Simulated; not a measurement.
# CoO, 8 atoms: a single-point run on a GPU

The task is the ground state of CoO in a cell of 8 atoms at the typed geometry. How long does it take, and what comes out?

Computed with an electronic-structure code early development (run time, single point, PBE, PAW, unless a step's input says otherwise).

## (1) The system as given

Symmetry: Fm-3m, No. 225, cubic system. Conventional cell: a = 4.260 Å, b = 4.260 Å, c = 4.260 Å, α = 90.00°, β = 90.00°, γ = 90.00°. Co (site symmetry m-3m) has 6 O at 2.13 Å as nearest neighbours. O (site symmetry m-3m) is surrounded by 6 Co at 2.13 Å.

Structure file:

```
Co O
1.0
     4.26000    0.00000    0.00000
     0.00000    4.26000    0.00000
     0.00000    0.00000    4.26000
Co O
4 4
Direct
  0.00000 0.00000 0.00000
  0.00000 0.50000 0.50000
  0.50000 0.00000 0.50000
  0.50000 0.50000 0.00000
  0.50000 0.00000 0.00000
  0.50000 0.50000 0.50000
  0.00000 0.00000 0.50000
  0.00000 0.50000 0.00000
```

## (2) The run

input.yaml reads:

```yaml
crystal:
  atoms:
    - { position: [0.0, 0.0, 0.0], spin: 3.0, symbol: Co }
    - { position: [0.0, 0.5, 0.5], spin: -3.0, symbol: Co }
    - { position: [0.5, 0.0, 0.5], spin: -3.0, symbol: Co }
    - { position: [0.5, 0.5, 0.0], spin: 3.0, symbol: Co }
    - { position: [0.5, 0.0, 0.0], symbol: O }
    - { position: [0.5, 0.5, 0.5], symbol: O }
    - { position: [0.0, 0.0, 0.5], symbol: O }
    - { position: [0.0, 0.5, 0.0], symbol: O }
  lattice:
    - [4.26, 0, 0]
    - [0, 4.26, 0]
    - [0, 0, 4.26]
kpoints:
  mp_grid: { grid: [1, 1, 1], shift: [0, 0, 0] }
magnetization:
  spin_polarized: true
hamiltonian:
  xc: pbe
  pseudopotentials: { kind: paw }
scf:
  occupations: { method: fermi_dirac }
  lower_state_search: standard
output:
  dos: {}
```

The run is started by

```bash
$ dft run input --backend cuda --devices 1 --max-ram 24GiB --threads 4 --events-out ev
```

The file ev holds the program's event stream: a line an event, wall_s in seconds from launch. Shown abridged and rounded, without the events on hardware, phases and memory, routine notices, empty fields, tables of k points and occupations, and bookkeeping fields. The stream was stored slimmed: long arrays are kept only as their count, sum of squares and largest size, and of events that repeat many times not all were kept.

ev:

```text
{"event":"step_started","wall_s":0.054,"data":{"kind":"scf"}}
{"event":"scf_started","wall_s":0.320,"data":{"index":0,"role":"production"}}
{"event":"scf_iter","wall_s":0.559,"data":{"iter":1,"output_side_evaluated":false,"harris_foulkes_ev":-22762.643097,"e_count_term_ev":0.0,"delta":0.06586,"dr2_ev":2.880201,"dr2_mag_ev":1.243822,"dr2_mag_gated":true,"dr2_onsite_ev":1.694914,"dr2_onsite_gated":true,"dr2_pauli_tau_gated":false,"ethr_ev":0.003156,"mixer_reset":true,"mag_mub":-0.0002417,"minority_exchange_residual_ev":0.0,"beta_mag":0.3,"m_abs_mub":11.742245}}
{"event":"scf_iter","wall_s":0.608,"data":{"iter":2,"output_side_evaluated":false,"harris_foulkes_ev":-22762.822026,"e_count_term_ev":0.0,"abs_delta_harris_foulkes_plus_count_term_ev":0.178929,"delta":0.04946,"dr2_ev":1.358319,"dr2_mag_ev":0.72669,"dr2_mag_gated":true,"dr2_onsite_ev":1.069162,"dr2_onsite_gated":true,"dr2_pauli_tau_gated":false,"band_drift_ev":0.734563,"ethr_ev":0.003131,"mixer_reset":false,"mag_mub":-9.275e-06,"minority_exchange_residual_ev":0.0,"beta_mag":0.65,"m_abs_mub":11.621506}}
{"event":"scf_iter","wall_s":0.685,"data":{"iter":3,"output_side_evaluated":false,"harris_foulkes_ev":-22763.425217,"e_count_term_ev":0.0,"abs_delta_harris_foulkes_plus_count_term_ev":0.603191,"delta":0.006766,"dr2_ev":0.07051,"dr2_mag_ev":0.008989,"dr2_mag_gated":true,"dr2_onsite_ev":0.05038,"dr2_onsite_gated":true,"dr2_pauli_tau_gated":false,"band_drift_ev":1.33074,"ethr_ev":7.517e-05,"mixer_reset":false,"mag_mub":8.175e-05,"minority_exchange_residual_ev":0.0,"beta_mag":0.633726,"m_abs_mub":11.461424,"period2_ratio":1.549598}}
{"event":"scf_iter","wall_s":0.744,"data":{"iter":4,"output_side_evaluated":false,"harris_foulkes_ev":-22763.427463,"e_count_term_ev":0.0,"abs_delta_harris_foulkes_plus_count_term_ev":0.002247,"delta":0.002604,"dr2_ev":0.01066,"dr2_mag_ev":0.0009343,"dr2_mag_gated":true,"dr2_onsite_ev":0.01834,"dr2_onsite_gated":true,"dr2_pauli_tau_gated":false,"band_drift_ev":0.191467,"ethr_ev":7.517e-05,"mixer_reset":false,"mag_mub":0.0001532,"minority_exchange_residual_ev":0.0,"beta_mag":0.816863,"m_abs_mub":11.435053,"period2_ratio":1.235909}}
{"event":"scf_iter","wall_s":0.786,"data":{"iter":5,"output_side_evaluated":false,"harris_foulkes_ev":-22763.433293,"e_count_term_ev":0.0,"abs_delta_harris_foulkes_plus_count_term_ev":0.005829,"delta":0.001288,"dr2_ev":0.003608,"dr2_mag_ev":0.000253,"dr2_mag_gated":true,"dr2_onsite_ev":0.001859,"dr2_onsite_gated":true,"dr2_pauli_tau_gated":false,"band_drift_ev":0.0647,"ethr_ev":1.159e-05,"mixer_reset":false,"mag_mub":-3.219e-05,"minority_exchange_residual_ev":0.0,"beta_mag":0.765114,"m_abs_mub":11.460775,"period2_ratio":1.016757}}
{"event":"scf_iter","wall_s":0.839,"data":{"iter":6,"output_side_evaluated":false,"harris_foulkes_ev":-22763.435441,"e_count_term_ev":0.0,"abs_delta_harris_foulkes_plus_count_term_ev":0.002148,"delta":0.0007557,"dr2_ev":0.000708,"dr2_mag_ev":0.0002266,"dr2_mag_gated":true,"dr2_onsite_ev":0.001031,"dr2_onsite_gated":true,"dr2_pauli_tau_gated":false,"band_drift_ev":0.02825,"ethr_ev":3.922e-06,"mixer_reset":false,"mag_mub":1.403e-05,"minority_exchange_residual_ev":0.0,"beta_mag":0.882557,"m_abs_mub":11.466326,"period2_ratio":0.996417}}
{"event":"scf_iter","wall_s":0.881,"data":{"iter":7,"output_side_evaluated":false,"harris_foulkes_ev":-22763.435844,"e_count_term_ev":0.0,"abs_delta_harris_foulkes_plus_count_term_ev":0.0004027,"delta":0.0004662,"dr2_ev":0.0004163,"dr2_mag_ev":3.561e-05,"dr2_mag_gated":true,"dr2_onsite_ev":0.0001827,"dr2_onsite_gated":true,"dr2_pauli_tau_gated":false,"band_drift_ev":0.02514,"ethr_ev":7.696e-07,"mixer_reset":false,"mag_mub":-1.411e-05,"minority_exchange_residual_ev":0.0,"beta_mag":0.767854,"m_abs_mub":11.475695,"period2_ratio":0.892088}}
{"event":"scf_iter","wall_s":0.923,"data":{"iter":8,"output_side_evaluated":false,"harris_foulkes_ev":-22763.435752,"e_count_term_ev":0.0,"abs_delta_harris_foulkes_plus_count_term_ev":9.158e-05,"delta":0.0001692,"dr2_ev":1.521e-05,"dr2_mag_ev":8.667e-06,"dr2_mag_gated":true,"dr2_onsite_ev":3.294e-05,"dr2_onsite_gated":true,"dr2_pauli_tau_gated":false,"band_drift_ev":0.01323,"ethr_ev":4.525e-07,"mixer_reset":false,"mag_mub":-8.52e-06,"minority_exchange_residual_ev":0.0,"beta_mag":0.883927,"m_abs_mub":11.471571,"period2_ratio":0.971272}}
{"event":"scf_iter","wall_s":0.966,"data":{"iter":9,"output_side_evaluated":false,"harris_foulkes_ev":-22763.435805,"e_count_term_ev":0.0,"abs_delta_harris_foulkes_plus_count_term_ev":5.335e-05,"delta":4.226e-05,"dr2_ev":1.707e-06,"dr2_mag_ev":5.221e-07,"dr2_mag_gated":true,"dr2_onsite_ev":5.639e-06,"dr2_onsite_gated":true,"dr2_pauli_tau_gated":false,"band_drift_ev":0.005904,"ethr_ev":1.654e-08,"mixer_reset":false,"mag_mub":3.554e-05,"minority_exchange_residual_ev":0.0,"beta_mag":0.941963,"m_abs_mub":11.469598,"period2_ratio":0.814924}}
{"event":"scf_iter","wall_s":1.027,"data":{"iter":10,"output_side_evaluated":false,"harris_foulkes_ev":-22763.435811,"e_count_term_ev":0.0,"abs_delta_harris_foulkes_plus_count_term_ev":5.928e-06,"delta":2.502e-05,"dr2_ev":7.529e-07,"dr2_mag_ev":2.578e-07,"dr2_mag_gated":true,"dr2_onsite_ev":1.066e-06,"dr2_onsite_gated":true,"dr2_pauli_tau_gated":false,"band_drift_ev":0.002095,"ethr_ev":1.856e-09,"mixer_reset":false,"mag_mub":3.417e-05,"minority_exchange_residual_ev":0.0,"beta_mag":0.970982,"m_abs_mub":11.468722,"period2_ratio":1.083919}}
{"event":"scf_iter","wall_s":1.067,"data":{"iter":11,"output_side_evaluated":false,"harris_foulkes_ev":-22763.435812,"e_count_term_ev":0.0,"abs_delta_harris_foulkes_plus_count_term_ev":7.975e-07,"delta":4.482e-06,"dr2_ev":1.895e-08,"dr2_mag_ev":7.924e-10,"dr2_mag_gated":true,"dr2_onsite_ev":4.125e-08,"dr2_onsite_gated":true,"dr2_pauli_tau_gated":false,"band_drift_ev":0.001606,"ethr_ev":8.183e-10,"mixer_reset":false,"mag_mub":3.294e-05,"minority_exchange_residual_ev":0.0,"beta_mag":0.985491,"m_abs_mub":11.468492,"period2_ratio":1.354204}}
{"event":"scf_iter","wall_s":1.115,"data":{"iter":12,"output_side_evaluated":false,"harris_foulkes_ev":-22763.435812,"e_count_term_ev":0.0,"abs_delta_harris_foulkes_plus_count_term_ev":1.799e-08,"delta":4.272e-06,"dr2_ev":2.096e-08,"dr2_mag_ev":5.145e-09,"dr2_mag_gated":true,"dr2_onsite_ev":2.592e-08,"dr2_onsite_gated":true,"dr2_pauli_tau_gated":false,"band_drift_ev":0.0001411,"ethr_ev":2.059e-11,"mixer_reset":false,"mag_mub":4.418e-06,"minority_exchange_residual_ev":0.0,"beta_mag":0.843324,"m_abs_mub":11.46854,"period2_ratio":1.210642}}
{"event":"scf_iter","wall_s":1.225,"data":{"iter":13,"free_energy_ev":-22763.435812,"output_side_evaluated":true,"harris_foulkes_ev":-22763.435812,"e_count_term_ev":0.0,"abs_delta_harris_foulkes_plus_count_term_ev":1.455e-09,"delta":6.888e-06,"dr2_ev":5.507e-08,"dr2_mag_ev":7.233e-09,"dr2_mag_gated":true,"dr2_onsite_ev":4.357e-09,"dr2_onsite_gated":true,"dr2_pauli_tau_gated":false,"band_drift_ev":0.0001078,"ethr_ev":2.059e-11,"mixer_reset":false,"mag_mub":-6.948e-05,"minority_exchange_residual_ev":0.0,"m_abs_mub":11.46862}}
{"event":"scf_done","wall_s":1.225,"data":{"n_iterations":13,"n_hpsi":4823,"n_hpsi_bands":646,"free_energy_ev":-22763.435812,"lagrangian_ev":-22763.435812,"components":{"e_band":-1260.711265,"e_kinetic":3694.773572,"e_local":-15569.824207,"e_nonlocal":2715.835298,"e_hartree":4969.187144,"e_xc":-1027.162368,"e_vxc":-1332.584472,"e_exx":0.0,"e_hubbard":0.0,"e_vhub":0.0,"e_paw":-5969.344992,"e_vpaw":-707.302007,"e_augmentation_tail":-0.0001315,"e_vtau":0.0,"e_constraint_dc":0.0,"e_ewald":-11576.406926,"e_disp":0.0,"e_smearing":-0.493202,"e_veff_alias":0.0,"e_penalty":0.0},"n_electrons":92.0,"spin_occupation_sums":[45.999965,46.000035],"spin_contamination":5.133683,"fermi_energy_ev":12.44764,"magnetization_mub":-6.948e-05,"absolute_magnetization_mub":11.46862,"site_moments_mub":[2.672993,-2.673028,-2.673028,2.672993,0.008747,-0.008744,-0.008744,0.008747],"missing_band_search":"by_band_table","greatest_one_centre_occupation":{"electrons":0.983826,"limit":2.0,"site":3,"element":"Co","l":0},"post_processed":false,"stopped_at_budget":false,"ns_held":false,"mixing_algorithm":"MSR1","dielectric_reading":{"verdict":"not_negative","readings":[{"re":0.953562,"abs_im":0.0,"n_memories":7},{"re":0.935393,"abs_im":0.0,"n_memories":7},{"re":0.972477,"abs_im":0.0,"n_memories":7},{"re":0.938653,"abs_im":0.0,"n_memories":7}],"read_at":"this_close"}}}
{"event":"scf_started","wall_s":2.931,"data":{"index":1,"role":"production"}}
[... left out: 14 scf_iter ...]
{"event":"scf_done","wall_s":3.798,"data":{"n_iterations":14,"n_hpsi":5218,"n_hpsi_bands":530,"free_energy_ev":-22764.018927,"lagrangian_ev":-22764.018927,"components":{"e_band":-1273.043085,"e_kinetic":3690.065903,"e_local":-15553.932012,"e_nonlocal":2715.510273,"e_hartree":4957.380911,"e_xc":-1026.968296,"e_vxc":-1332.369659,"e_exx":0.0,"e_hubbard":0.0,"e_vhub":0.0,"e_paw":-5969.168754,"e_vpaw":-707.082906,"e_augmentation_tail":-0.0001315,"e_vtau":0.0,"e_constraint_dc":0.0,"e_ewald":-11576.406926,"e_disp":0.0,"e_smearing":-0.499895,"e_veff_alias":7.276e-12,"e_penalty":0.0},"n_electrons":92.0,"spin_occupation_sums":[51.946639,40.053361],"spin_contamination":0.07539,"fermi_energy_ev":12.648501,"magnetization_mub":11.893278,"absolute_magnetization_mub":12.042519,"site_moments_mub":[2.795319,2.795331,2.795331,2.795319,0.04957,0.04957,0.04957,0.04957],"missing_band_search":"by_band_table","greatest_one_centre_occupation":{"electrons":0.983919,"limit":2.0,"site":3,"element":"Co","l":0},"post_processed":false,"stopped_at_budget":false,"ns_held":false,"mixing_algorithm":"MSR1","dielectric_reading":{"verdict":"not_negative","readings":[{"re":0.71948,"abs_im":0.0,"n_memories":5},{"re":0.825874,"abs_im":0.0,"n_memories":6},{"re":0.833158,"abs_im":0.0,"n_memories":7},{"re":0.809462,"abs_im":0.04299,"n_memories":7}],"read_at":"this_close"}}}
{"event":"finished","wall_s":5.378,"data":{"n_iterations":14,"converged":true,"free_energy_ev":-22764.018927,"memory":{"peak_rss_gib":1.374939}}}
{"event":"device_alloc_peak","wall_s":5.406,"data":{"alloc_peak_gib":[1.767924]}}
{"event":"step_finished","wall_s":5.406,"data":{"kind":"scf"}}
```

Wall time 6 s (1 × NVIDIA GB300 with 4 threads of Arm Neoverse V2 (Grace), shared host); peak host memory 1.4 GiB. GPU memory at its peak: 1.8 GiB.

## (3) Derived from the events

Residual in the first SCF:

(pass, log10 dr2): (1, 0.5), (2, 0.1), (3, -1.2), (4, -2.0), (5, -2.4), (6, -3.1), (7, -3.4), (8, -4.8), (9, -5.8), (10, -6.1), (11, -7.7), (12, -7.7), (13, -7.3)

Time by stage:

```tsv
stage	seconds	share (%)
start-up	0.32	6
first SCF	0.91	17
all after it	4.2	77
```

## (4) What came out

| quantity | value |
| --- | --- |
| time per pass of the first SCF | 0.07 s |
| free energy | -22764.0189 eV (-2845.5024 eV/atom) |
| electrons solved for | 92 |
| SCF passes in all | 27 |
| total and absolute magnetisation | 11.89, 12.04 μB |
| site moments | Co +2.80, O +0.05 μB |
| wall time | 6 s (1 × NVIDIA GB300 with 4 threads of Arm Neoverse V2 (Grace), shared host) |

What this shows: The largest share of the engine's clock (77 %) was the work after the first SCF. The state found has moments that add up almost wholly. Another start could end lower. With sampling this coarse (it equals a supercell 4 Å thick at its thinnest) the numbers aren't converged for the crystal.
